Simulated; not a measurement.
# (110) slab of zincblende CuCl, 9.4 Å thick as cut, bare faces

How far do the faces relax, and where do the top filled and lowest empty levels lie below the vacuum? Levels of theory: PBEsol, HSE06 and r²SCAN.

Program: an electronic-structure code, PAW, plane waves. These are calculated values, not measurements.

## Step 1: The system as built

12 atoms (6 Cu, 6 Cl); a = 3.740 Å, b = 5.290 Å, c = 22.351 Å, α = 90.00°, β = 90.00°, γ = 90.00°. All atoms were shaken off their sites by about 0.02 Å along each axis.

The runs, in order: (2) PBEsol relaxation at a 6×4×1 mesh, on 1 × NVIDIA H100 80GB HBM3 with 2 threads of AMD EPYC 7R13; (3) HSE06 single point at a 4×3×1 mesh, on 1 × NVIDIA H100 80GB HBM3 with 2 threads of AMD EPYC 7R13; (4) r²SCAN single point at a 4×3×1 mesh, on 1 × NVIDIA H100 80GB HBM3 with 2 threads of AMD EPYC 7R13.

## Step 2: Relaxing the atoms with PBEsol

Contents of in.yaml:

```yaml
crystal:
  lattice:
    - [2.644843, -2.644843, 0.000000]
    - [0.000000, 0.000000, 5.289687]
    - [-15.804497, -15.804497, 0.000000]
  atoms:
    - { symbol: Cu, position: [0.992904, 0.997577, 0.624861] }
    - { symbol: Cu, position: [0.992552, 0.000012, 0.292472] }
    - { symbol: Cu, position: [0.002224, 0.999731, 0.457676] }
    - { symbol: Cu, position: [0.500070, 0.497797, 0.542407] }
    - { symbol: Cu, position: [0.505170, 0.503625, 0.708165] }
    - { symbol: Cu, position: [0.498877, 0.510627, 0.375412] }
    - { symbol: Cl, position: [0.999227, 0.250152, 0.541171] }
    - { symbol: Cl, position: [0.003809, 0.254545, 0.709701] }
    - { symbol: Cl, position: [0.997596, 0.254384, 0.373940] }
    - { symbol: Cl, position: [0.492849, 0.751062, 0.458142] }
    - { symbol: Cl, position: [0.499842, 0.752449, 0.625042] }
    - { symbol: Cl, position: [0.502451, 0.747489, 0.288475] }
kpoints:
  mp_grid: { grid: [6, 4, 1] }
hamiltonian:
  xc: pbesol
scf:
  occupations: { method: fermi_dirac, width: 0.01 }
relax:
  f_tol: 0.03
  max_steps: 80
  escape_saddle: false
  adjacent_minimum: "off"
output:
  forces: true
  eigenvalues: true
  populations: true
```

On the command line:

```bash
> dft run in.yaml --threads 2 --pin off --max-ram 19000MiB --runs-dir r --events-out ev --progress --plain --backend cuda --devices 0, --max-vram 18GiB
```

What it wrote:

```text
Pseudopotentials: kind: paw
Functional definition: PBEsol
  exchange = pbesol_x
  correlation = pbesol_c
Crystal: 12 atoms, lattice volume = 442.222 Å³
Basis set: ecut = 420 eV, 8671 PW (Γ), exchange–correlation on 54×72×300 points (8 copies of the dense FFT grid, shifted against one another)
Bands: 94, of which v1, the nominal top of the filled ones, is band 78 counted from 1 (77 counted from 0)
Symmetry: 1 space group operations
Space group: P1 (ITA 1), of the structure as read, at distance tolerance 7.6e-5 Å
k-points: 14 of 24 (time reversal used)
Non-local potential: Cu, projectors of the file, l = 0: 3, l = 1: 2, l = 2: 3, l = 3: 1
Non-local potential: Cl, projectors of the file, l = 0: 2, l = 1: 2, l = 2: 2
PAW form: soft (Blöchl's): semilocal exchange-correlation on the pseudo side does not see the compensation charge
PAW frozen core: Cu, regenerated for the run's functional, and the local potential with it (the file was generated under x = pbe(κ = 0.804, μ = 0.2195149727645171), c = pbe(β = 0.06672455060314922))
PAW frozen core: Cl, regenerated for the run's functional, and the local potential with it (the file was generated under x = pbe(κ = 0.804, μ = 0.2195149727645171), c = pbe(β = 0.06672455060314922))
PAW one-centre angular grid: Cu, 590 points (default); XC on 64 Gauss nodes
PAW one-centre angular grid: Cl, 110 points (default); XC on 64 Gauss nodes
Initial density: superposition of atomic densities (neutral atoms: chi_scale 0, normalization atom), corrected by the library's trained network
Initial wavefunctions: pseudopotential atomic-orbital guess
Functional: x = pbesol(κ = 0.804, μ = 0.12345679012345678), c = pbesol(β = 0.046)
SCF iter   1: F=—  HF=-45900.886037 eV  |F-HF|=—  |Δ(HF+E_count)|=         —  Δρ=8.42e-3  dr2=1.98e-1  ethr=1.77e-3  ⟨swp⟩=6.8  Hψ=5512  notcnv=0  defer=46
preconditioner: auto → Resta (q_TF=auto, 2.293 Å⁻¹)  ε∞=5.1  [insulator: Δε(μ)=0.568 eV  Ē_g=9.072 eV  σ=0.010 eV  W_gap=1.00  n_scr=92 (ndim 8)  ℏωp=18.4 eV  f_vac=0.484  D(μ)=0.00/eV (n_scr^D=0)  ε∞_Penn≈5.1  vacuum switching on, ρ_ref=6.0e-3 e/Å³]
SCF iter   2: F=—  HF=-45900.874795 eV  |F-HF|=—  |Δ(HF+E_count)|=   1.12e-2  Δρ=6.01e-3  dr2=1.05e-1  ethr=1.27e-4  ⟨swp⟩=2.1  Hψ=2612  notcnv=0  defer=148
SCF iter   3: F=—  HF=-45900.844118 eV  |F-HF|=—  |Δ(HF+E_count)|=   3.07e-2  Δρ=1.76e-3  dr2=1.28e-2  ethr=6.73e-5  ⟨swp⟩=2.9  Hψ=2276  notcnv=0  defer=148
SCF iter   4: F=—  HF=-45900.842090 eV  |F-HF|=—  |Δ(HF+E_count)|=   2.03e-3  Δρ=3.60e-4  dr2=5.88e-4  ethr=8.21e-6  ⟨swp⟩=2.1  Hψ=1976  notcnv=0  defer=148
SCF iter   5: F=—  HF=-45900.842637 eV  |F-HF|=—  |Δ(HF+E_count)|=   5.47e-4  Δρ=6.05e-4  dr2=1.06e-3  ethr=3.77e-7  ⟨swp⟩=2.0  Hψ=2361  notcnv=0  defer=148
SCF iter   6: F=—  HF=-45900.842441 eV  |F-HF|=—  |Δ(HF+E_count)|=   1.96e-4  Δρ=1.21e-4  dr2=8.27e-5  ethr=3.77e-7  ⟨swp⟩=2.0  Hψ=2329  notcnv=0  defer=148
SCF iter   7: F=-45900.842441 eV  HF=-45900.842445 eV  |F-HF|=4.66e-6  |Δ(HF+E_count)|=   4.20e-6  Δρ=5.65e-5  dr2=1.08e-5  ethr=1.44e-8  ⟨swp⟩=16.4  Hψ=6909  notcnv=0
SCF 1 converged in 7 iterations: F = -45900.842441 eV  dr2 = 1.08e-5
relax step   1: F+E_penalty+E_count = -45900.84244061 eV  Δ(F+E_penalty+E_count) = +0.000e0 eV  max|allowed force component| = 7.375e-1 eV/Å  Δτ_max = 0.0000 Å  (7 SCF iters, dr2 threshold 2.25e-5 eV, accepted)
Initial density: handed on by an earlier stage of this run
Initial wavefunctions: those handed on with the density
iter 1 solved again at ethr=6.41e-5 eV; its pass at ethr=3.10e-3 eV (dr2=9.99e-2 eV) is discarded
SCF iter   1: F=—  HF=-45901.152743 eV  |F-HF|=—  |Δ(HF+E_count)|=         —  Δρ=6.07e-3  dr2=1.05e-1  ethr=6.41e-5  ⟨swp⟩=1.9  Hψ=5011  notcnv=0  defer=152
preconditioner: auto → Resta (q_TF=auto, 2.293 Å⁻¹)  ε∞=5.0  [insulator: Δε(μ)=0.698 eV  Ē_g=9.194 eV  σ=0.010 eV  W_gap=1.00  n_scr=92 (ndim 8)  ℏωp=18.4 eV  f_vac=0.488  D(μ)=0.00/eV (n_scr^D=0)  ε∞_Penn≈5.0  vacuum switching on, ρ_ref=6.1e-3 e/Å³]
SCF iter   2: F=—  HF=-45901.140364 eV  |F-HF|=—  |Δ(HF+E_count)|=   1.24e-2  Δρ=3.94e-3  dr2=3.98e-2  ethr=6.41e-5  ⟨swp⟩=2.4  Hψ=2336  notcnv=0  defer=152
SCF iter   3: F=—  HF=-45901.128164 eV  |F-HF|=—  |Δ(HF+E_count)|=   1.22e-2  Δρ=1.93e-3  dr2=1.11e-2  ethr=2.55e-5  ⟨swp⟩=2.0  Hψ=2529  notcnv=0  defer=152
SCF iter   4: F=—  HF=-45901.126266 eV  |F-HF|=—  |Δ(HF+E_count)|=   1.90e-3  Δρ=4.79e-4  dr2=8.06e-4  ethr=7.12e-6  ⟨swp⟩=2.1  Hψ=2103  notcnv=0  defer=152
SCF iter   5: F=—  HF=-45901.126567 eV  |F-HF|=—  |Δ(HF+E_count)|=   3.01e-4  Δρ=5.83e-4  dr2=9.06e-4  ethr=5.17e-7  ⟨swp⟩=2.0  Hψ=2300  notcnv=0  defer=152
SCF iter   6: F=—  HF=-45901.126368 eV  |F-HF|=—  |Δ(HF+E_count)|=   1.99e-4  Δρ=7.28e-5  dr2=2.28e-5  ethr=5.17e-7  ⟨swp⟩=2.0  Hψ=2092  notcnv=0  defer=152
SCF iter   7: F=-45901.126355 eV  HF=-45901.126375 eV  |F-HF|=2.06e-5  |Δ(HF+E_count)|=   7.91e-6  Δρ=7.75e-5  dr2=1.80e-5  ethr=1.46e-8  ⟨swp⟩=13.5  Hψ=6379  notcnv=0
SCF 2 converged in 7 iterations: F = -45901.126355 eV  dr2 = 1.80e-5
relax step   2: F+E_penalty+E_count = -45901.12635479 eV  Δ(F+E_penalty+E_count) = -2.839e-1 eV  max|allowed force component| = 5.753e-1 eV/Å  Δτ_max = 0.1623 Å  (7 SCF iters, dr2 threshold 3.40e-5 eV, accepted)
SCF iter   1: F=—  HF=-45901.501369 eV  |F-HF|=—  |Δ(HF+E_count)|=         —  Δρ=9.26e-3  dr2=2.27e-1  ethr=9.53e-4  ⟨swp⟩=4.4  Hψ=3113  notcnv=0  defer=132
preconditioner: auto → Resta (q_TF=auto, 2.293 Å⁻¹)  ε∞=4.9  [insulator: Δε(μ)=0.757 eV  Ē_g=9.281 eV  σ=0.010 eV  W_gap=1.00  n_scr=92 (ndim 8)  ℏωp=18.4 eV  f_vac=0.494  D(μ)=0.00/eV (n_scr^D=0)  ε∞_Penn≈4.9  vacuum switching on, ρ_ref=6.2e-3 e/Å³]
[... from here the SCF cycle lines were not kept, up to the last twenty ...]
relax step   3: F+E_penalty+E_count = -45901.44421401 eV  Δ(F+E_penalty+E_count) = -3.179e-1 eV  max|allowed force component| = 3.188e-1 eV/Å  Δτ_max = 0.1949 Å  (7 SCF iters, dr2 threshold 2.07e-5 eV, accepted)
preconditioner: auto → Resta (q_TF=auto, 2.293 Å⁻¹)  ε∞=4.9  [insulator: Δε(μ)=0.868 eV  Ē_g=9.328 eV  σ=0.010 eV  W_gap=1.00  n_scr=92 (ndim 8)  ℏωp=18.4 eV  f_vac=0.498  D(μ)=0.00/eV (n_scr^D=0)  ε∞_Penn≈4.9  vacuum switching on, ρ_ref=6.3e-3 e/Å³]
relax step   4: F+E_penalty+E_count = -45901.64458024 eV  Δ(F+E_penalty+E_count) = -2.004e-1 eV  max|allowed force component| = 2.367e-1 eV/Å  Δτ_max = 0.1950 Å  (7 SCF iters, dr2 threshold 3.12e-5 eV, accepted)
preconditioner: auto → Resta (q_TF=auto, 2.293 Å⁻¹)  ε∞=4.8  [insulator: Δε(μ)=0.965 eV  Ē_g=9.354 eV  σ=0.010 eV  W_gap=1.00  n_scr=92 (ndim 8)  ℏωp=18.4 eV  f_vac=0.503  D(μ)=0.00/eV (n_scr^D=0)  ε∞_Penn≈4.8  vacuum switching on, ρ_ref=6.3e-3 e/Å³]
relax step   5: F+E_penalty+E_count = -45901.80243579 eV  Δ(F+E_penalty+E_count) = -1.579e-1 eV  max|allowed force component| = 1.848e-1 eV/Å  Δτ_max = 0.1969 Å  (8 SCF iters, dr2 threshold 1.72e-5 eV, accepted)
preconditioner: auto → Resta (q_TF=auto, 2.293 Å⁻¹)  ε∞=4.8  [insulator: Δε(μ)=1.062 eV  Ē_g=9.367 eV  σ=0.010 eV  W_gap=1.00  n_scr=92 (ndim 8)  ℏωp=18.4 eV  f_vac=0.508  D(μ)=0.00/eV (n_scr^D=0)  ε∞_Penn≈4.8  vacuum switching on, ρ_ref=6.4e-3 e/Å³]
relax step   6: F+E_penalty+E_count = -45901.95671816 eV  Δ(F+E_penalty+E_count) = -1.543e-1 eV  max|allowed force component| = 1.711e-1 eV/Å  Δτ_max = 0.1950 Å  (8 SCF iters, dr2 threshold 1.88e-5 eV, accepted)
preconditioner: auto → Resta (q_TF=auto, 2.293 Å⁻¹)  ε∞=4.8  [insulator: Δε(μ)=1.196 eV  Ē_g=9.401 eV  σ=0.010 eV  W_gap=1.00  n_scr=92 (ndim 8)  ℏωp=18.4 eV  f_vac=0.515  D(μ)=0.00/eV (n_scr^D=0)  ε∞_Penn≈4.8  vacuum switching on, ρ_ref=6.4e-3 e/Å³]
relax step   7: F+E_penalty+E_count = -45902.04757445 eV  Δ(F+E_penalty+E_count) = -9.086e-2 eV  max|allowed force component| = 2.308e-1 eV/Å  Δτ_max = 0.1943 Å  (8 SCF iters, dr2 threshold 1.78e-5 eV, accepted)
preconditioner: auto → Resta (q_TF=auto, 2.293 Å⁻¹)  ε∞=4.8  [insulator: Δε(μ)=1.383 eV  Ē_g=9.418 eV  σ=0.010 eV  W_gap=1.00  n_scr=92 (ndim 8)  ℏωp=18.4 eV  f_vac=0.509  D(μ)=0.00/eV (n_scr^D=0)  ε∞_Penn≈4.8  vacuum switching on, ρ_ref=6.4e-3 e/Å³]
relax step   8: F+E_penalty+E_count = -45902.12701101 eV  Δ(F+E_penalty+E_count) = -7.944e-2 eV  max|allowed force component| = 5.428e-2 eV/Å  Δτ_max = 0.2000 Å  (8 SCF iters, dr2 threshold 4.57e-5 eV, accepted)
preconditioner: auto → Resta (q_TF=auto, 2.293 Å⁻¹)  ε∞=4.8  [insulator: Δε(μ)=1.491 eV  Ē_g=9.429 eV  σ=0.010 eV  W_gap=1.00  n_scr=92 (ndim 8)  ℏωp=18.4 eV  f_vac=0.510  D(μ)=0.00/eV (n_scr^D=0)  ε∞_Penn≈4.8  vacuum switching on, ρ_ref=6.4e-3 e/Å³]
relax step   9: F+E_penalty+E_count = -45902.11302977 eV  Δ(F+E_penalty+E_count) = +1.398e-2 eV  max|allowed force component| = 1.494e-1 eV/Å  Δτ_max = 0.1228 Å  (12 SCF iters, rejected (line search))
preconditioner: auto → Resta (q_TF=auto, 2.293 Å⁻¹)  ε∞=4.8  [insulator: Δε(μ)=1.524 eV  Ē_g=9.447 eV  σ=0.010 eV  W_gap=1.00  n_scr=92 (ndim 8)  ℏωp=18.4 eV  f_vac=0.508  D(μ)=0.00/eV (n_scr^D=0)  ε∞_Penn≈4.8  vacuum switching on, ρ_ref=6.5e-3 e/Å³]
SCF iter   4: F=—  HF=-45902.137395 eV  |F-HF|=—  |Δ(HF+E_count)|=   2.44e-3  Δρ=2.61e-4  dr2=2.26e-4  ethr=8.22e-6  ⟨swp⟩=2.0  Hψ=1688  notcnv=0  defer=136
SCF iter   5: F=—  HF=-45902.135572 eV  |F-HF|=—  |Δ(HF+E_count)|=   1.82e-3  Δρ=2.60e-4  dr2=1.84e-4  ethr=1.45e-7  ⟨swp⟩=2.0  Hψ=2237  notcnv=0  defer=136
SCF iter   6: F=—  HF=-45902.136368 eV  |F-HF|=—  |Δ(HF+E_count)|=   7.96e-4  Δρ=7.91e-5  dr2=2.37e-5  ethr=1.18e-7  ⟨swp⟩=2.0  Hψ=1607  notcnv=0  defer=136
SCF iter   7: F=—  HF=-45902.136809 eV  |F-HF|=—  |Δ(HF+E_count)|=   4.41e-4  Δρ=8.90e-5  dr2=2.42e-5  ethr=1.52e-8  ⟨swp⟩=2.0  Hψ=1875  notcnv=0  defer=136
SCF iter   8: F=—  HF=-45902.136805 eV  |F-HF|=—  |Δ(HF+E_count)|=   3.83e-6  Δρ=1.72e-5  dr2=1.28e-6  ethr=1.52e-8  ⟨swp⟩=2.0  Hψ=1600  notcnv=0  defer=136
SCF iter   9: F=—  HF=-45902.136805 eV  |F-HF|=—  |Δ(HF+E_count)|=   2.29e-7  Δρ=7.11e-6  dr2=2.44e-7  ethr=8.19e-10  ⟨swp⟩=2.0  Hψ=1762  notcnv=0  defer=136
SCF iter  10: F=-45902.136805 eV  HF=-45902.136805 eV  |F-HF|=3.12e-9  |Δ(HF+E_count)|=   1.58e-7  Δρ=1.65e-6  dr2=1.47e-8  ethr=6.41e-11  ⟨swp⟩=12.0  Hψ=5727  notcnv=0
SCF 10 converged in 10 iterations: F = -45902.136805 eV  dr2 = 1.47e-8
relax step  10: F+E_penalty+E_count = -45902.13680508 eV  Δ(F+E_penalty+E_count) = -9.794e-3 eV  max|allowed force component| = 7.812e-3 eV/Å  Δτ_max = 0.0588 Å  (10 SCF iters, accepted)
SCF iter   1: F=—  HF=-45902.139642 eV  |F-HF|=—  |Δ(HF+E_count)|=         —  Δρ=1.72e-3  dr2=8.16e-3  ethr=4.01e-5  ⟨swp⟩=4.4  Hψ=2740  notcnv=0  defer=136
preconditioner: auto → Resta (q_TF=auto, 2.293 Å⁻¹)  ε∞=4.8  [insulator: Δε(μ)=1.535 eV  Ē_g=9.444 eV  σ=0.010 eV  W_gap=1.00  n_scr=92 (ndim 8)  ℏωp=18.4 eV  f_vac=0.507  D(μ)=0.00/eV (n_scr^D=0)  ε∞_Penn≈4.8  vacuum switching on, ρ_ref=6.5e-3 e/Å³]
SCF iter   2: F=—  HF=-45902.137018 eV  |F-HF|=—  |Δ(HF+E_count)|=   2.62e-3  Δρ=1.17e-3  dr2=3.40e-3  ethr=5.23e-6  ⟨swp⟩=2.0  Hψ=2079  notcnv=0  defer=136
SCF iter   3: F=—  HF=-45902.137677 eV  |F-HF|=—  |Δ(HF+E_count)|=   6.58e-4  Δρ=1.03e-3  dr2=3.20e-3  ethr=2.18e-6  ⟨swp⟩=2.1  Hψ=2361  notcnv=0  defer=136
SCF iter   4: F=—  HF=-45902.137812 eV  |F-HF|=—  |Δ(HF+E_count)|=   1.35e-4  Δρ=1.74e-4  dr2=8.49e-5  ethr=2.05e-6  ⟨swp⟩=2.0  Hψ=1687  notcnv=0  defer=136
SCF iter   5: F=—  HF=-45902.137091 eV  |F-HF|=—  |Δ(HF+E_count)|=   7.21e-4  Δρ=8.14e-5  dr2=1.88e-5  ethr=5.44e-8  ⟨swp⟩=2.0  Hψ=1839  notcnv=0  defer=136
SCF iter   6: F=—  HF=-45902.137099 eV  |F-HF|=—  |Δ(HF+E_count)|=   8.50e-6  Δρ=3.61e-5  dr2=4.30e-6  ethr=1.20e-8  ⟨swp⟩=2.1  Hψ=1786  notcnv=0  defer=136
SCF iter   7: F=—  HF=-45902.137100 eV  |F-HF|=—  |Δ(HF+E_count)|=   5.05e-7  Δρ=2.66e-5  dr2=2.39e-6  ethr=2.76e-9  ⟨swp⟩=2.6  Hψ=2120  notcnv=0  defer=136
SCF iter   8: F=—  HF=-45902.137100 eV  |F-HF|=—  |Δ(HF+E_count)|=   2.16e-7  Δρ=6.79e-6  dr2=2.24e-7  ethr=1.53e-9  ⟨swp⟩=2.0  Hψ=1593  notcnv=0  defer=136
SCF iter   9: F=-45902.137100 eV  HF=-45902.137100 eV  |F-HF|=1.75e-9  |Δ(HF+E_count)|=   1.28e-7  Δρ=1.93e-6  dr2=2.08e-8  ethr=6.41e-11  ⟨swp⟩=12.1  Hψ=5835  notcnv=0
SCF 11 converged in 9 iterations: F = -45902.137100 eV  dr2 = 2.08e-8
relax step  11: F+E_penalty+E_count = -45902.13709985 eV  Δ(F+E_penalty+E_count) = -2.948e-4 eV  max|allowed force component| = 1.676e-2 eV/Å  Δτ_max = 0.0320 Å  (9 SCF iters, accepted)
SCF converged after 9 iterations
Free energy (F): -45902.137100 eV
Harris-Foulkes:  -45902.137100 eV  (|F-HF|=1.75e-9)
Internal energy: -45902.137100 eV  (E = F + TS)
E sigma→0 (E₀):  -45902.137100 eV
Fermi energy:    1.848039 eV
--- Per-component energies (eV) ---
  E_band       = -4076.303759
  E_kinetic    = 2766.853140
  E_local      = -151257.390541  (includes V_loc(G=0)·N_el)
  E_nonlocal   = 2600.980099
  E_hartree    = 73007.716676
  E_xc         = -1156.237881
  E_vxc        = -1402.578467  (∫ρ·V_xc dr)
  E_paw        = -13673.711364  (= ΣΔE_a)
  E_vpaw       = -2799.595823  (= ΣTr[D̂ρ^β])
  E_aug_tail   = 0.001987  (compensation charges beyond the density's cutoff)
  E_ewald      = 41807.942979
  E_core_change = 1.707806  (= ΣΔE_core)
  E_smearing   = -0.000000  (= −TS)
  E_closure    = -0.000000  (closes the sum)
  Σ components = -45902.137100   (vs F -45902.137100, Δ=0.00e0)
--- Forces (eV/Å), atoms counted from 1 ---
  atom   1  Cu    -0.00133330     0.00040816    -0.00049592
  atom   2  Cu     0.00216298     0.00270596     0.00030680
  atom   3  Cu    -0.00297203    -0.00253505    -0.00139149
  atom   4  Cu     0.00207063     0.00153737    -0.00058008
  atom   5  Cu    -0.00141172    -0.00329918     0.00078227
  atom   6  Cu     0.00129296     0.00093328    -0.00158864
  atom   7  Cl    -0.00829341    -0.00727692     0.00859057
  atom   8  Cl     0.00686672     0.00669628     0.00903252
  atom   9  Cl    -0.00343414    -0.00339555    -0.01473081
  atom  10  Cl     0.00451232     0.00394851     0.00690980
  atom  11  Cl     0.00641040     0.00629025    -0.01676111
  atom  12  Cl    -0.00587111    -0.00601213     0.00994326
  max |Σ_I F_I| component: 1.72e-5 eV/Å
--- Band table (eV; the first three rows and the last of 14) ---
  k-point 0: bands = [... 66 lower levels ..., "-0.0066", "-0.0016", "0.1921", "0.2445", "0.4127", "0.5968", "0.6409", "0.8019", "0.8630", "0.9470", "1.0751", "1.0826", "2.6298", "2.9807", "4.7383", "4.7504", "5.3635", "5.7876", "6.0201", "6.2199", "6.3457", "6.6511", "7.0581", "7.3375", ... 4 higher levels ...]
  k-point 1: bands = [... 66 lower levels ..., "0.0646", "0.0927", "0.2006", "0.2929", "0.5690", "0.6261", "0.6393", "0.6986", "0.7786", "0.9075", "0.9989", "1.0002", "3.0141", "3.2244", "4.6405", "4.8704", "5.3593", "5.6470", "5.7706", "6.0301", "6.6295", "6.7916", "7.4182", "7.6139", ... 4 higher levels ...]
  k-point 2: bands = [... 66 lower levels ..., "0.1931", "0.1938", "0.2459", "0.2464", "0.5090", "0.5091", "0.7481", "0.7484", "0.8205", "0.8207", "0.9470", "0.9471", "3.6117", "3.6130", "4.7404", "4.7409", "4.9439", "4.9443", "6.2365", "6.2366", "6.9500", "6.9505", "7.5650", "7.5653", ... 4 higher levels ...]
  k-point 13: bands = [... 66 lower levels ..., "0.0058", "0.0060", "0.0546", "0.0549", "0.1963", "0.1968", "0.2872", "0.2874", "0.4556", "0.4558", "0.6667", "0.6669", "4.4967", "4.4971", "4.6614", "4.6615", "5.7491", "5.7495", "6.4493", "6.4498", "7.6334", "7.6353", "8.0508", "8.0530", ... 4 higher levels ...]
--- Relaxed structure (11 steps of the walk, 10 accepted, 0 SCFs on fresh bases) ---
  F+E_penalty+E_count = -45902.13709985 eV   max|allowed force component| = 1.676e-2 eV/Å
  atoms:
    - { symbol: Cu, position: [0.9988018529153975, 1.1262327704428414, 0.6269094168578988] }
    - { symbol: Cu, position: [0.9992154885941271, -0.09049239694237562, 0.3224721913785299] }
    - { symbol: Cu, position: [-0.000885353302091163, 0.9480670609060344, 0.43451364192728714] }
    - { symbol: Cu, position: [0.49907215972102303, 0.4480214563269207, 0.5650572567423819] }
    - { symbol: Cu, position: [0.4984254837825368, 0.40933127707248, 0.677099055379857] }
    - { symbol: Cu, position: [0.49913737301884087, 0.6263983327316732, 0.37266071272664913] }
    - { symbol: Cl, position: [0.9990891561339597, 0.23836869093268734, 0.531721902630181] }
    - { symbol: Cl, position: [-0.0015097497960794293, 0.25424959976835254, 0.7210263772492967] }
    - { symbol: Cl, position: [0.9991223554001762, 0.28328333210071727, 0.3718393339289994] }
    - { symbol: Cl, position: [0.49908428598079224, 0.7384522312638166, 0.46782963729409954] }
    - { symbol: Cl, position: [0.49882432160917145, 0.7832330973212627, 0.6277819509438773] }
    - { symbol: Cl, position: [0.49919362594214445, 0.7543045480755897, 0.2785525229409418] }
--- Löwdin populations: 12 sites ---
  site symbol       q [e]
     0     Cu     18.4151
     1     Cu     18.4265
     2     Cu     18.4241
     3     Cu     18.4242
     4     Cu     18.4265
     5     Cu     18.4151
     6     Cl      7.3977
     7     Cl      7.3897
     8     Cl      7.4459
     9     Cl      7.3976
    10     Cl      7.4459
    11     Cl      7.3897
  spilling = 0.006422 (of n_electrons = 156.000000)
```

It took 17 s on 1 × NVIDIA H100 80GB HBM3 with 2 threads of AMD EPYC 7R13, shared host; peak host memory 1.3 GiB.

Recorded steps of the relaxation:

| accepted step | energy change (eV) | largest force component (eV/Å) | SCF cycles |
| --- | --- | --- | --- |
| 1 | 0.000 | 0.737 | 7 |
| 2 | -0.284 | 0.575 | 7 |
| 3 | -0.602 | 0.319 | 7 |
| 4 | -0.802 | 0.237 | 7 |
| 5 | -0.960 | 0.185 | 8 |
| 6 | -1.114 | 0.171 | 8 |
| 7 | -1.205 | 0.231 | 8 |
| 8 | -1.285 | 0.054 | 8 |
| 9 | -1.294 | 0.008 | 10 |
| 10 | -1.295 | 0.017 | 9 |

Largest shifts, less the median shift:

| atom | shift (Å) | dx | dy | dz |
| --- | --- | --- | --- | --- |
| Cu5 | 0.835 | 0.463 | 0.515 | -0.467 |
| Cu2 | 0.809 | -0.467 | -0.486 | -0.447 |
| Cu1 | 0.714 | -0.027 | -0.042 | 0.712 |
| Cu6 | 0.647 | 0.034 | 0.049 | 0.644 |
| Cu3 | 0.569 | 0.348 | 0.380 | -0.241 |
| Cu4 | 0.560 | -0.371 | -0.350 | -0.231 |
| Cl8 | 0.260 | -0.203 | -0.159 | 0.030 |
| Cl12 | 0.230 | 0.138 | 0.171 | 0.068 |

Bonds in the relaxed cell, counted within a distance cut:

| pair | count | mean (Å) | spread (Å) | least | most |
| --- | --- | --- | --- | --- | --- |
| Cl–Cu | 22 | 2.359 | 0.166 | 2.208 | 2.661 |

Top filled level 1.083 eV, lowest empty level 2.618 eV: 1.54 eV apart at a 6×4×1 mesh.

The top filled level lies 5.40 eV and the lowest empty level 3.86 eV below the vacuum level.

(Continued in part 2 of 3.)
